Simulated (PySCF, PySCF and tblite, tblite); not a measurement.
# C₅H₈FNO: a path driven as rotation about a bond, and NMR exchange, part 2 of 2

PySCF and tblite. Atoms count from 0. Earlier steps stand in the parts before.

## 7. Shieldings, saddle of leg 1: PBE0/pcSseg-1 in tetrahydrofuran

Job settings and geometry (Å):

```
{"job": {"kind": "nmr", "xc": "PBE0", "basis": "pcSseg-1", "solvent": "tetrahydrofuran", "pop": false}, "charge": 0, "multiplicity": 1}
C     -1.697799    -0.557974     1.164574
N     -0.616671    -0.369263     0.226062
C     -1.019176    -0.120793    -1.136061
C      0.654621    -0.362673     0.546657
F      0.857066    -0.546952     1.872746
C      1.734572    -0.057398    -0.296215
C      2.229406     1.252702    -0.393622
O      1.758366     2.288130     0.065693
H     -2.277649     0.363754     1.242508
H     -2.351931    -1.355237     0.807667
H     -1.317405    -0.818361     2.148878
H     -1.705866     0.725622    -1.165397
H     -0.133035     0.112849    -1.724972
H     -1.519552    -0.999873    -1.545711
H      2.277264    -0.849772    -0.774342
H      3.127788     1.295240    -1.038464
```

Output:

```text
coarse grid: 13624 points
cycle   1  E = -424.3514099446  dE =  1.327e+00  |g| = 9.563e-01  |ddm| = 3.512e+00
cycle   2  E = -422.1802355095  dE =  2.171e+00  |g| = 2.689e+00  |ddm| = 3.170e+00
cycle   3  E = -424.4497340078  dE = -2.269e+00  |g| = 5.806e-01  |ddm| = 3.089e+00
cycle   4  E = -424.5224349970  dE = -7.270e-02  |g| = 2.099e-01  |ddm| = 5.635e-01
cycle   5  E = -424.5299888925  dE = -7.554e-03  |g| = 9.440e-02  |ddm| = 1.985e-01
cycle   6  E = -424.5316591840  dE = -1.670e-03  |g| = 3.793e-02  |ddm| = 1.121e-01
cycle   7  E = -424.5319407290  dE = -2.815e-04  |g| = 1.087e-02  |ddm| = 2.913e-02
cycle   8  E = -424.5319663921  dE = -2.566e-05  |g| = 1.554e-03  |ddm| = 9.795e-03
cycle   9  E = -424.5319669877  dE = -5.956e-07  |g| = 8.347e-04  |ddm| = 2.556e-03
final grid: 132824 points
cycle  10  E = -424.5944328333  dE = -3.186e-05  |g| = 1.189e-02  |ddm| = 2.919e-02
cycle  11  E = -424.5943814359  dE =  5.140e-05  |g| = 2.054e-02  |ddm| = 2.932e-02
cycle  12  E = -424.5944606724  dE = -7.924e-05  |g| = 2.053e-03  |ddm| = 2.106e-02
cycle  13  E = -424.5944615675  dE = -8.951e-07  |g| = 3.114e-04  |ddm| = 2.090e-03
cycle  14  E = -424.5944615786  dE = -1.110e-08  |g| = 2.386e-04  |ddm| = 4.314e-04
cycle  15  E = -424.5944615897  dE = -1.119e-08  |g| = 3.524e-05  |ddm| = 1.710e-04
cycle  16  E = -424.5944615900  dE = -2.284e-10  |g| = 1.506e-05  |ddm| = 3.795e-05
converged SCF energy = -424.5944615900

GIAO shielding tensors (ppm)
atom      isotropic    diamagn.    paramagn.     s11        s22        s33       span
  0 C      148.306     246.103     -97.797    122.796    137.737    184.385     61.588
  1 N       65.507     333.650    -268.143    -87.626    104.008    180.139    267.765
  2 C      141.352     248.898    -107.546    114.557    124.950    184.549     69.992
  3 C      -12.163     252.001    -264.163   -110.857     22.202     52.166    163.023
  4 F      142.767     477.905    -335.138    -40.873    186.947    282.226    323.099
  5 C      126.226     264.815    -138.589     62.351    130.598    185.730    123.379
  6 C        9.075     239.791    -230.716    -84.522     16.549     95.197    179.719
  7 O      -54.067     408.582    -462.649   -370.187   -150.585    358.572    728.759
  8 H       28.307      28.741      -0.434     24.306     26.030     34.587     10.281
  9 H       28.441      28.044       0.397     24.072     26.519     34.733     10.661
 10 H       27.311      29.547      -2.236     22.358     27.895     31.679      9.321
 11 H       28.156      30.409      -2.253     24.817     26.011     33.640      8.823
 12 H       26.305      30.932      -4.627     21.192     27.426     30.298      9.106
 13 H       28.355      29.765      -1.410     24.812     25.972     34.281      9.469
 14 H       28.112      33.037      -4.925     26.874     27.476     29.985      3.111
 15 H       23.263      26.296      -3.033     20.543     22.348     26.899      6.356
```

It took 11 s on 1 thread of AMD EPYC 9R45, shared host; peak memory 0.88 GiB.

Key values: HOMO -5.73 eV, LUMO -1.52 eV; dipole 9.69 D.

## 8. Shieldings, end: PBE0/pcSseg-1 in tetrahydrofuran

Job settings and geometry (Å):

```
{"job": {"kind": "nmr", "xc": "PBE0", "basis": "pcSseg-1", "solvent": "tetrahydrofuran", "pop": false}, "charge": 0, "multiplicity": 1}
C     -1.679882    -0.726897     1.145683
N     -0.762313    -0.242393     0.141281
C     -1.124124    -0.467594    -1.237430
C      0.454220     0.252189     0.445438
F      0.641035     0.415154     1.757478
C      1.440972     0.595293    -0.423493
C      2.703467     1.158159    -0.016944
O      3.069106     1.421045     1.106338
H     -2.650523    -0.240549     1.025878
H     -1.812236    -1.808174     1.048863
H     -1.302645    -0.509338     2.141051
H     -0.966256     0.438113    -1.824410
H     -0.537502    -1.279398    -1.677122
H     -2.177782    -0.732224    -1.283947
H      1.291492     0.436650    -1.476279
H      3.373521     1.347875    -0.882653
```

Output:

```text
coarse grid: 13624 points
cycle   1  E = -424.4029715922  dE =  1.283e+00  |g| = 9.083e-01  |ddm| = 3.537e+00
cycle   2  E = -423.9600312287  dE =  4.429e-01  |g| = 1.722e+00  |ddm| = 3.012e+00
cycle   3  E = -424.5617943362  dE = -6.018e-01  |g| = 1.613e-01  |ddm| = 2.361e+00
cycle   4  E = -424.5659855030  dE = -4.191e-03  |g| = 8.913e-02  |ddm| = 1.968e-01
cycle   5  E = -424.5673964133  dE = -1.411e-03  |g| = 1.734e-02  |ddm| = 6.819e-02
cycle   6  E = -424.5674606620  dE = -6.425e-05  |g| = 5.886e-03  |ddm| = 1.720e-02
cycle   7  E = -424.5674671964  dE = -6.534e-06  |g| = 2.299e-03  |ddm| = 5.805e-03
final grid: 132824 points
cycle   8  E = -424.6304846365  dE = -3.316e-05  |g| = 1.321e-02  |ddm| = 3.552e-02
cycle   9  E = -424.6304137659  dE =  7.087e-05  |g| = 2.336e-02  |ddm| = 3.202e-02
cycle  10  E = -424.6305207492  dE = -1.070e-04  |g| = 2.155e-03  |ddm| = 2.202e-02
cycle  11  E = -424.6305217144  dE = -9.653e-07  |g| = 2.962e-04  |ddm| = 1.862e-03
cycle  12  E = -424.6305217245  dE = -1.010e-08  |g| = 2.117e-04  |ddm| = 3.598e-04
cycle  13  E = -424.6305217325  dE = -8.033e-09  |g| = 3.960e-05  |ddm| = 1.505e-04
cycle  14  E = -424.6305217328  dE = -2.865e-10  |g| = 1.309e-05  |ddm| = 4.101e-05
converged SCF energy = -424.6305217328

GIAO shielding tensors (ppm)
atom      isotropic    diamagn.    paramagn.     s11        s22        s33       span
  0 C      151.246     245.156     -93.910    130.047    138.151    185.539     55.492
  1 N      167.409     334.066    -166.657    103.520    178.000    220.707    117.186
  2 C      149.362     247.571     -98.209    128.761    133.180    186.146     57.384
  3 C       15.498     250.751    -235.253    -63.950     40.242     70.203    134.153
  4 F      263.736     476.493    -212.757    137.334    270.723    383.150    245.817
  5 C      103.423     263.026    -159.603     21.180    138.099    150.989    129.809
  6 C       -0.053     239.124    -239.177    -91.849     -7.794     99.485    191.334
  7 O     -200.652     403.475    -604.126   -698.155   -296.133    392.333   1090.488
  8 H       28.803      28.942      -0.139     24.301     26.545     35.564     11.262
  9 H       28.802      29.015      -0.213     24.310     26.389     35.707     11.396
 10 H       27.788      30.077      -2.288     22.167     28.533     32.664     10.497
 11 H       28.698      30.928      -2.230     24.789     26.641     34.664      9.876
 12 H       28.720      30.635      -1.915     24.947     26.134     35.077     10.130
 13 H       28.774      29.874      -1.100     23.938     27.773     34.611     10.674
 14 H       27.012      35.145      -8.133     24.641     24.724     31.671      7.030
 15 H       22.360      25.178      -2.818     19.242     22.027     25.809      6.567
```

Wall time 11 s (1 thread of AMD EPYC 9R45, shared host); peak memory 0.88 GiB.

Key values: HOMO -6.34 eV, LUMO -0.80 eV; dipole 8.60 D.

## 9. Kinetics and line shapes

Job settings and geometry (Å):

```
{"job": {"smiles": "CN(C)/C(F)=C\\C=O", "charge": 0, "mult": 1, "motion": "rotation", "what": "push-pull alkene", "atoms": [3, 5], "drives": [{"terms": [["t", [1, 3, 5, 6], 0.25], ["t", [1, 3, 5, 14], 0.25], ["t", [4, 3, 5, 6], 0.25], ["t", [4, 3, 5, 14], 0.25]], "by": 180, "n": 12}], "study": "path", "level": {"kind": "nmr", "xc": "PBE0", "basis": "pcSseg-1", "solvent": "tetrahydrofuran"}, "fields": [60, 250, 400], "first": 2, "seed": 452, "kind": "path"}, "charge": 0, "multiplicity": 1}
C     -1.590370    -1.117110     0.941805
N     -0.590517    -0.360266     0.222012
C     -1.109008     0.426367    -0.869880
C      0.650131    -0.221346     0.696122
F      0.796690    -0.804642     1.913155
C      1.792354     0.376640     0.243440
C      2.133074     0.979428    -1.003459
O      1.480019     1.046015    -2.031906
H     -2.264724    -0.446697     1.482969
H     -2.176450    -1.694108     0.225419
H     -1.133345    -1.802053     1.650881
H     -0.298658     0.763023    -1.516911
H     -1.797441    -0.184485    -1.453077
H     -1.649549     1.296932    -0.487919
H      2.598071     0.342226     0.962764
H      3.152126     1.409020    -0.986827
```

Output:

```text
stationary points (kcal/mol above the start)
  n  kind          group   xTB      DFT    lowest mode
  0  minimum      C1       0.00     0.00      36.4
  1  saddle       C1      32.23    20.47    -707.3
  2  minimum      C1       3.06    -1.93      44.5

GFN2-xTB energies: T/K, barrier G, reaction G (kcal/mol), k forward, k back (1/s)
 150.00    30.30     2.50    2.2e-32   9.72e-29
 200.00    30.30     2.42   3.24e-21   1.41e-18
 250.00    30.29     2.32   1.73e-14   1.85e-12
 298.15    30.28     2.23   3.99e-10   1.71e-08
 350.00    30.26     2.12   9.29e-07   1.97e-05
 400.00    30.24     2.02   0.000249    0.00319
 500.00    30.21     1.82      0.651       4.08

PBE0/pcSseg-1 + D3(BJ), IEF-PCM tetrahydrofuran energies: T/K, barrier G, reaction G (kcal/mol), k forward, k back (1/s)
 150.00    18.54    -2.49   3.03e-15   7.25e-19
 200.00    18.54    -2.57   2.32e-08   3.59e-11
 250.00    18.53    -2.67   0.000333   1.55e-06
 298.15    18.51    -2.76      0.167    0.00159
 350.00    18.50    -2.86       20.6      0.336
 400.00    18.48    -2.96        667         16
 500.00    18.45    -3.16   9.02e+04   3.74e+03
```

Barriers by level (kcal/mol; entropies in cal/(mol K)). Zero-point and thermal terms come from xTB in every row. ΔG‡ leaves symmetry out; the rate counts one path; effective ΔG‡, where given, is the barrier that would give that rate by Eyring's equation alone:

| level | ΔE‡ | with zero-point | ΔH‡ | ΔS‡ | ΔG‡ (298 K) | ΔE of reaction | k at 298 K (1/s) | effective ΔG‡ |
| --- | --- | --- | --- | --- | --- | --- | --- | --- |
| GFN2-xTB | 32.23 | 30.26 | 30.22 | -0.2 | 30.28 | 3.06 | 4e-10 | 30.28 |
| PBE0/pcSseg-1 + D3(BJ), IEF-PCM tetrahydrofuran | 20.47 | 18.49 | 18.46 | -0.2 | 18.51 | -1.93 | 0.17 | 18.51 |

Sites that the driver pairs across this motion, and where their lines would merge (no couplings; faster rotations or exchange between molecules can average them sooner):

| nucleus | sites: shielding (ppm) | proton frequency (MHz) | spread (Hz) | coalescence (K) | lines at 298 K |
| --- | --- | --- | --- | --- | --- |
| ¹⁹F | F4: 238.6; F4 (end): 263.7 | 400 | 9458 | not given | – |
| ¹⁷O | O7: -214.4; O7 (end): -200.7 | 400 | 746 | not given | – |
| ¹⁵N | N1: 149.9; N1 (end): 167.4 | 400 | 710 | not given | – |
| ¹H | H11, H12, H13: 27.66; H11, H12, H13 (end): 28.73 | 400 | 428 | not given | – |
| ¹³C | C0: 147.8; C0 (end): 151.2 | 400 | 346 | not given | – |
| ¹³C | C6: -1.8; C6 (end): -0.1 | 400 | 179 | not given | – |
| ¹H | H14: 26.63; H14 (end): 27.01 | 400 | 154 | not given | – |
| ¹³C | C3: 16.6; C3 (end): 15.5 | 400 | 115 | not given | – |

A dash: the driver gave no coalescence for this row (it judged the minor form too scarce).

Rows that set an atom against itself at the end compare its shielding in the two forms.

Lines of quadrupolar nuclei are broad, so their coalescence could hardly be seen.

## 10. What came out

This closing draws on all 2 parts.

| quantity | value |
| --- | --- |
| barrier (PBE0/pcSseg-1 + D3(BJ), IEF-PCM tetrahydrofuran) | ΔE‡ 20.5, ΔG‡(298 K) 18.5 kcal/mol |
| barrier (GFN2-xTB) | ΔE‡ 32.2 kcal/mol |
| rate at 298 K | 0.17 s⁻¹ |
| end of the path | -1.9 kcal/mol from the start |
| stages that failed or stayed incomplete | 1 |

The barrier is 20.5 kcal/mol at the DFT level (xTB: 32.2); with thermal terms and the count of paths the DFT value gives a rate of 0.17 s⁻¹ at 298 K. An error of 1.4 kcal/mol changes that rate tenfold. 
